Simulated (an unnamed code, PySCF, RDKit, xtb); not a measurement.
# CH3FMgS: a search for the lowest isomer, part 2 of 2

Given the formula CH3FMgS and nothing else, which arrangement of the atoms is the most stable in the gas at 298.15 K, and what are its properties?

xtb, the unnamed code and PySCF; isolated molecules. The steps go on from the part before.

**12. Density, orbitals and dipole (PBE0/def2-TZVPD)**

File input.yaml:

```yaml
crystal:
  periodic: [false, false, false]
  atoms:
    - {symbol: C, position_ang: [1.255682, -0.277487, 0.779259]}
    - {symbol: F, position_ang: [-2.972917, 1.902528, -0.083020]}
    - {symbol: Mg, position_ang: [-1.576120, 0.844385, -0.356780]}
    - {symbol: S, position_ang: [0.230062, -0.540344, -0.738462]}
    - {symbol: H, position_ang: [1.597886, 0.770675, 0.879554]}
    - {symbol: H, position_ang: [2.150704, -0.918957, 0.666809]}
    - {symbol: H, position_ang: [0.728673, -0.586639, 1.702541]}
basis:
  gaussian: {orbitals: def2-TZVPD}
hamiltonian: {xc: pbe0}
output: {forces: true, orbitals: {seedname: orbitals}}
```

Run with:

```sh
$ dft run input.yaml --threads 1 --pin off --max-ram 2610MiB --events-out events.jsonl --progress --plain --runs-dir runs
```

The program printed, shortened:

```text
Warning: RAYON_NUM_THREADS=1 ignored (pool sized by the plan → 1); use --threads N
Functional definition: PBE0
  name "PBE0"
[...]
1147 factors; their error is unknown
[...]
mean field -20076.82621464 eV, -737.8097548265 hartree, gradient 3.0e-5 eV, S^2 0.000000; 0 other end points of the search recorded, 0 dependent functions left out
[...]
reference -20076.82626182 eV, -737.8097565601 hartree; 23, 23 occupied and 162, 162 virtual orbitals, 1147 factors
Total energy: -20076.82626182 eV, -737.8097565601 hartree
Atom 0 at     1.255682    -0.277487     0.779259 Å, force     0.192829    -0.024435     0.160707 eV/Å
Atom 1 at    -2.972917     1.902528    -0.083020 Å, force     0.324654    -0.239641    -0.053060 eV/Å
Atom 2 at    -1.576120     0.844385    -0.356780 Å, force    -0.086267     0.047722    -0.012602 eV/Å
Atom 3 at     0.230062    -0.540344    -0.738462 Å, force    -0.012776     0.273393     0.439759 eV/Å
Atom 4 at     1.597886     0.770675     0.879554 Å, force    -0.201769    -0.529823    -0.083365 eV/Å
Atom 5 at     2.150704    -0.918957     0.666809 Å, force    -0.451956     0.318333     0.047015 eV/Å
Atom 6 at     0.728673    -0.586639     1.702541 Å, force     0.235284     0.154451    -0.498453 eV/Å
Dipole moment:     0.291167    -0.065841     0.198892 e Å
```

Wall time 19 s (1 thread of Intel Xeon at 2.50GHz (Skylake/Cascade Lake), shared host).

**13. Frequencies after a tight-binding relaxation (GFN2-xTB)**

File start.xyz:

```xyz
7
c032
C      1.255682    -0.277487     0.779259
F     -2.972917     1.902528    -0.083020
Mg    -1.576120     0.844385    -0.356780
S      0.230062    -0.540344    -0.738462
H      1.597886     0.770675     0.879554
H      2.150704    -0.918957     0.666809
H      0.728673    -0.586639     1.702541
```

Run with:

```sh
$ xtb start.xyz --gfn 2 --ohess tight
```

The program printed, shortened:

```text
* xtb version 6.7.1
[...]
          :  # basis functions                  31          :
[...]
          :  # electrons                        22          :
[...]
          :  Hamiltonian                  GFN2-xTB          :
[...]
          :  net charge                          0          :
          :  unpaired electrons                  0          :
[...]
   *** convergence criteria satisfied after 17 iterations ***
[...]
   *** GEOMETRY OPTIMIZATION CONVERGED AFTER 18 ITERATIONS ***
[...]
   *** convergence criteria satisfied after 3 iterations ***
[...]
         ::                     SUMMARY                     ::
         :::::::::::::::::::::::::::::::::::::::::::::::::::::
         :: total energy             -12.270794865397 Eh    ::
         :: gradient norm              0.000180559197 Eh/a0 ::
         :: HOMO-LUMO gap              1.595404680810 eV    ::
         ::.................................................::
         :: SCC energy               -12.339777972794 Eh    ::
         :: -> isotropic ES            0.087650034339 Eh    ::
         :: -> anisotropic ES          0.002467619435 Eh    ::
         :: -> anisotropic XC          0.004982135829 Eh    ::
         :: -> dispersion             -0.003505676549 Eh    ::
         :: repulsion energy           0.068983107397 Eh    ::
         :: add. restraining           0.000000000000 Eh    ::
         :: total charge              -0.000000000000 e     ::
         :::::::::::::::::::::::::::::::::::::::::::::::::::::
[...]
        11        2.0000           -0.3737658             -10.1707 (HOMO)
        12                         -0.3151361              -8.5753 (LUMO)
[...]
     #   Z          covCN         q      C6AA      α(0)
     1   6 C        3.789    -0.056    21.595     6.618
     2   9 F        0.639    -0.399    13.539     4.342
     3  12 Mg       1.485     0.456   119.092    26.604
     4  16 S        1.771    -0.228   150.775    20.668
     5   1 H        0.925     0.078     2.004     2.214
     6   1 H        0.925     0.072     2.067     2.248
     7   1 H        0.925     0.078     2.001     2.212
[...]
          | TOTAL ENERGY              -12.270794865379 Eh   |
          | TOTAL ENTHALPY            -12.224267497633 Eh   |
          | TOTAL FREE ENERGY         -12.262918704039 Eh   |
          | GRADIENT NORM               0.000180505734 Eh/α |
[...]
```

**14. Electronic excitations (TD-B3LYP/def2-SVPD)**

An in-house driver calls PySCF's response routines at TD-B3LYP/def2-SVPD; it has no typed input.

The program printed:

```text
coarse grid: 7280 points
cycle   1  E = -737.6984824772  dE =  5.024e-03  |g| = 7.194e-01  |ddm| = 3.028e+00
cycle   2  E = -737.2780229102  dE =  4.205e-01  |g| = 1.703e+00  |ddm| = 2.160e+00
cycle   3  E = -737.8058432058  dE = -5.278e-01  |g| = 1.310e-01  |ddm| = 1.363e+00
cycle   4  E = -737.8101516896  dE = -4.308e-03  |g| = 7.090e-02  |ddm| = 3.322e-01
cycle   5  E = -737.8116297261  dE = -1.478e-03  |g| = 9.395e-03  |ddm| = 1.073e-01
cycle   6  E = -737.8116500626  dE = -2.034e-05  |g| = 2.723e-03  |ddm| = 1.265e-02
cycle   7  E = -737.8116516794  dE = -1.617e-06  |g| = 3.991e-04  |ddm| = 3.430e-03
final grid: 62208 points
cycle   8  E = -737.8807613421  dE = -1.512e-05  |g| = 3.129e-03  |ddm| = 3.341e-02
cycle   9  E = -737.8807587555  dE =  2.587e-06  |g| = 4.355e-03  |ddm| = 7.766e-03
cycle  10  E = -737.8807638429  dE = -5.087e-06  |g| = 2.802e-04  |ddm| = 4.670e-03
cycle  11  E = -737.8807638693  dE = -2.642e-08  |g| = 7.384e-05  |ddm| = 5.792e-04
cycle  12  E = -737.8807638710  dE = -1.749e-09  |g| = 2.621e-05  |ddm| = 1.582e-04
cycle  13  E = -737.8807638712  dE = -2.094e-10  |g| = 6.908e-06  |ddm| = 5.376e-05
converged SCF energy = -737.8807638712

Static polarisability (au): isotropic 58.492, principal 50.434 54.800 70.243

Singlet excitations
state   eV       nm        f      main configurations
  1   3.7412    331.4   0.02343   H->L 1.00
  2   4.5969    269.7   0.00102   H->L+1 0.99
  3   4.9693    249.5   0.06581   H-1->L 0.77, H->L+2 0.22
  4   5.5899    221.8   0.14524   H->L+2 0.60, H-1->L+1 0.21, H-1->L 0.16
  5   5.7380    216.1   0.03571   H-1->L+1 0.77, H->L+2 0.16
  6   6.2264    199.1   0.00524   H->L+3 0.77, H-1->L+2 0.19
  7   6.3419    195.5   0.04472   H-1->L+2 0.74, H->L+3 0.20
  8   6.5271    190.0   0.00206   H->L+4 0.88

Triplet excitations (Tamm-Dancoff, eV): 3.4958 4.3625 4.3630
```

The roots found:

```csv
excited state,energy (eV),strength
1,3.741,0.0234
2,4.597,0.0010
3,4.969,0.0658
4,5.590,0.1452
5,5.738,0.0357
6,6.226,0.0052
7,6.342,0.0447
8,6.527,0.0021
```

**15. NMR shieldings (GIAO PBE0/pcSseg-1)**

An in-house driver calls PySCF's response routines at GIAO PBE0/pcSseg-1; it has no typed input.

The program printed:

```text
coarse grid: 7280 points
cycle   1  E = -737.5405904919  dE =  2.962e-02  |g| = 7.557e-01  |ddm| = 2.437e+00
cycle   2  E = -737.3221271197  dE =  2.185e-01  |g| = 1.396e+00  |ddm| = 1.548e+00
cycle   3  E = -737.6472350507  dE = -3.251e-01  |g| = 9.993e-02  |ddm| = 9.804e-01
cycle   4  E = -737.6494931663  dE = -2.258e-03  |g| = 5.546e-02  |ddm| = 1.958e-01
cycle   5  E = -737.6502588949  dE = -7.657e-04  |g| = 6.410e-03  |ddm| = 6.447e-02
cycle   6  E = -737.6502669847  dE = -8.090e-06  |g| = 1.832e-03  |ddm| = 6.113e-03
final grid: 62208 points
cycle   7  E = -737.6814783648  dE = -1.446e-05  |g| = 4.909e-03  |ddm| = 1.285e-02
cycle   8  E = -737.6814743942  dE =  3.971e-06  |g| = 6.084e-03  |ddm| = 8.367e-03
cycle   9  E = -737.6814836849  dE = -9.291e-06  |g| = 5.026e-04  |ddm| = 5.204e-03
cycle  10  E = -737.6814837342  dE = -4.928e-08  |g| = 4.416e-05  |ddm| = 4.127e-04
cycle  11  E = -737.6814837346  dE = -4.072e-10  |g| = 2.357e-05  |ddm| = 6.077e-05
converged SCF energy = -737.6814837346

GIAO shielding tensors (ppm)
atom      isotropic    diamagn.    paramagn.     s11        s22        s33       span
  0 C      171.964     246.988     -75.024    160.876    166.506    188.509     27.633
  1 F      405.285     474.001     -68.716    365.050    369.269    481.537    116.486
  2 Mg     511.397     709.274    -197.877    403.232    433.011    697.948    294.716
  3 S      764.611    1056.681    -292.070    666.183    680.044    947.606    281.424
  4 H       29.005      28.588       0.417     22.871     27.200     36.944     14.073
  5 H       28.918      27.741       1.176     23.128     26.160     37.464     14.336
  6 H       29.007      28.635       0.372     22.874     27.204     36.944     14.071
```

Isotropic shieldings, averaged over atoms that the bond graph makes equivalent (absolute, not shifts):

```csv
atoms,shielding (ppm)
C1,172.0
F2,405.3
Mg3,511.4
S4,764.6
"H5, H6, H7",28.98
```

**16. The cation at the same geometry (PBE0/def2-TZVPD)**

input.yaml: that of step 12 with these lines changed.

```diff
@@ -11,4 +11,9 @@
 basis:
-  gaussian: {orbitals: def2-TZVPD}
-hamiltonian: {xc: pbe0}
-output: {forces: true, orbitals: {seedname: orbitals}}
+  gaussian:
+    orbitals: def2-TZVPD
+total_charge: 1
+magnetization:
+  spin_polarized: true
+  initial_magnetization: 1
+hamiltonian:
+  xc: pbe0
```

Run with:

```sh
$ dft run input.yaml --threads 1 --pin off --max-ram 2610MiB --events-out events.jsonl --progress --plain --runs-dir runs
```

The program printed:

```text
Warning: RAYON_NUM_THREADS=1 ignored (pool sized by the plan → 1); use --threads N
[... 2 set-up lines as earlier in the session ...]
  parameter a = 0.25
  parameter kappa = 0.804
  parameter beta = 0.06672455060314922
  exchange = (1 - a)*pbe_x(kappa = kappa, mu = beta*pi^2/3) + a*exact_x
  correlation = pbe_c(beta = beta)
1147 factors; their error is unknown
mean field evaluation 1: about -20052.7663 eV, gradient 6.6e1 eV
mean field evaluation 2: about -19851.5661 eV, gradient 1.9e2 eV
mean field evaluation 4: about -20066.3286 eV, gradient 1.9e1 eV
mean field evaluation 8: about -20067.7777 eV, gradient 7.2e-2 eV
mean field evaluation 16: about -20067.8453 eV, gradient 8.0e-5 eV
mean field -20067.84529391 eV, -737.4797120772 hartree, gradient 2.2e-5 eV, S^2 0.755524; 2 other end points of the search recorded, 0 dependent functions left out
reference -20067.84533833 eV, -737.4797137096 hartree; 23, 22 occupied and 162, 163 virtual orbitals, 1147 factors
Total energy: -20067.84533833 eV, -737.4797137096 hartree
```

It took 30 s on 1 thread of Intel Xeon at 2.50GHz (Skylake/Cascade Lake), shared host; peak memory 0.49 GiB.

Difference from the parent: 8.98 eV.

**17. The anion at the same geometry (PBE0/def2-TZVPD)**

input.yaml: that of step 16 with these lines changed.

```diff
@@ -13,3 +13,3 @@
     orbitals: def2-TZVPD
-total_charge: 1
+total_charge: -1
 magnetization:
@@ -19 +19,3 @@
   xc: pbe0
+scf:
+  lower_state_search: "off"
```

Run with:

```sh
$ dft run input.yaml --threads 1 --pin off --max-ram 2610MiB --events-out events.jsonl --progress --plain --runs-dir runs
```

The program printed, shortened:

```text
Warning: RAYON_NUM_THREADS=1 ignored (pool sized by the plan → 1); use --threads N
[... 2 set-up lines as earlier in the session ...]
[...]
1147 factors; their error is unknown
[...]
mean field -20077.08488881 eV, -737.8192609269 hartree, gradient 6.3e-6 eV, S^2 0.751528; 0 other end points of the search recorded, 0 dependent functions left out
reference -20077.08493129 eV, -737.8192624881 hartree; 24, 23 occupied and 161, 162 virtual orbitals, 1147 factors
Total energy: -20077.08493129 eV, -737.8192624881 hartree
Checks for a lower state left out: stability, starts, cluster_reference, orbital_swaps, neighbouring_geometries, increment
```

Wall time 18 s (1 thread of Intel Xeon at 2.50GHz (Skylake/Cascade Lake), shared host).

Parent less the species with the added electron: 0.26 eV.

**18. The triplet at the same geometry (PBE0/def2-TZVPD)**

input.yaml: that of step 17 with these lines changed.

```diff
@@ -11,11 +11,4 @@
 basis:
-  gaussian:
-    orbitals: def2-TZVPD
-total_charge: -1
-magnetization:
-  spin_polarized: true
-  initial_magnetization: 1
-hamiltonian:
-  xc: pbe0
-scf:
-  lower_state_search: "off"
+  gaussian: {orbitals: def2-TZVPD}
+magnetization: {spin_polarized: true, initial_magnetization: 2}
+hamiltonian: {xc: pbe0}
```

Run with:

```sh
$ dft run input.yaml --threads 1 --pin off --max-ram 2610MiB --events-out events.jsonl --progress --plain --runs-dir runs
```

The program printed, shortened:

```text
Warning: RAYON_NUM_THREADS=1 ignored (pool sized by the plan → 1); use --threads N
[... 7 set-up lines as earlier in the session ...]
1147 factors; their error is unknown
mean field evaluation 1: about -20064.0067 eV, gradient 4.6e1 eV
mean field evaluation 2: about -20034.3616 eV, gradient 9.8e1 eV
mean field evaluation 4: about -20072.6923 eV, gradient 4.6e0 eV
mean field evaluation 8: about -20072.8629 eV, gradient 3.1e-1 eV
mean field evaluation 16: about -20072.9402 eV, gradient 1.5e-3 eV
mean field evaluation 32: about -20072.8401 eV, gradient 8.1e-1 eV
mean field -20072.94023774 eV, -737.6669478093 hartree, gradient 1.0e-5 eV, S^2 2.006082; 5 other end points of the search recorded, 0 dependent functions left out
reference -20072.94028583 eV, -737.6669495767 hartree; 24, 22 occupied and 161, 163 virtual orbitals, 1147 factors
Total energy: -20072.94028583 eV, -737.6669495767 hartree
```

Wall time 52 s (1 thread of Intel Xeon at 2.50GHz (Skylake/Cascade Lake), shared host); peak memory 0.5 GiB.

It lies 3.89 eV above the singlet.

**19. Stability of the closed-shell solution (PBE0/def2-SVP)**

File mol.xyz:

```xyz
7
CH3FMgS
C      1.255682    -0.277487     0.779259
F     -2.972917     1.902528    -0.083020
Mg    -1.576120     0.844385    -0.356780
S      0.230062    -0.540344    -0.738462
H      1.597886     0.770675     0.879554
H      2.150704    -0.918957     0.666809
H      0.728673    -0.586639     1.702541
```

File run.py:

```python
from pyscf import gto, dft

molecule = gto.M(
    atom='mol.xyz',
    verbose=3,
    charge=0,
    basis='def2-svp',
    max_memory=1860,
)

myscf = dft.RKS(molecule, xc='pbe0')
myscf = myscf.density_fit(auxbasis='def2-universal-jkfit')
myscf.max_cycle = 100
myscf.grids.level = 3
myscf.kernel()
if not myscf.converged:
    myscf = myscf.newton().run(myscf.mo_coeff, myscf.mo_occ)

etot = myscf.e_tot
print('E(%s) = %.9f' % ('PBE0', etot))
mo_i, mo_e, stable_i, stable_e = myscf.stability(internal=True, external=True, return_status=True)
print('stable: internal', stable_i, 'external', stable_e)
```

Run with:

```sh
$ OMP_NUM_THREADS=1 python run.py
```

The program printed:

```text
converged SCF energy = -737.431863800189
E(PBE0) = -737.431863800
<class 'pyscf.df.df_jk.DFRKS'> wavefunction is stable in the internal stability analysis
<class 'pyscf.df.df_jk.DFRKS'> wavefunction is stable in the real -> complex stability analysis
<class 'pyscf.df.df_jk.DFRKS'> wavefunction is stable in the RHF/RKS -> UHF/UKS stability analysis
stable: internal True external True
```

**20. What came out**

This closing draws on all 2 parts.

| quantity | value |
| --- | --- |
| lowest structure found | C[S][Mg][F], singlet, Cs |
| next finalist | [F][Mg]1[CH2][SH]1 ‡, singlet, 26.8 kcal/mol higher in G |
| share at equilibrium, among the finalists | 100.0 % |
| funnel | 33 starts, 20 minima at GFN2-xTB, 7 screening runs, 3 relaxed, 2 ranked |
| harmonic wavenumbers, lowest and highest (PBE-D3(BJ)/def2-SVP) | 79 and 3085 cm⁻¹ |
| rotational constants, same geometry | 0.4793, 0.05939, 0.05339 cm⁻¹ |
| dipole moment (PBE0/def2-TZVPD) | 1.72 D |
| HOMO energy (PBE0/def2-TZVPD) | -6.78 eV |
| LUMO energy (PBE0/def2-TZVPD) | -1.56 eV |
| HOMO–LUMO gap (PBE0/def2-TZVPD) | 5.22 eV |
| lowest excitation (TD-B3LYP/def2-SVPD) | 3.74 eV (f = 0.023) |
| strongest of the states computed, same level | 5.59 eV (f = 0.145) |
| lowest triplet excitation, same level, Tamm-Dancoff | 3.50 eV |
| vertical ionisation energy | 8.98 eV |
| vertical electron affinity | 0.26 eV |
| vertical triplet less singlet | +3.89 eV |

The lowest structure found is `C[S][Mg][F]`. Among the finalists first place is clear (26.8 kcal/mol); structures outside the list aren't covered. PBE-D3(BJ)/def2-SVP, HF/def2-TZVP and MP2/def2-TZVP already put its bonding pattern lowest among the structures in one piece. Lowest found is not proven lowest: the search is finite, and each finalist counts with one conformer. Patterns outside the rules of the enumeration were met only by chance. Bonds to the alkali or alkaline-earth atom are largely ionic, and its place along soft bends is ill-defined. The lowest isomer need not be the one that is made and kept in a bottle, which depends on barriers.

‡ marks the bonded skeleton alone, with all bonds drawn single: no Lewis structure was assigned that passes a check against the bond lengths.
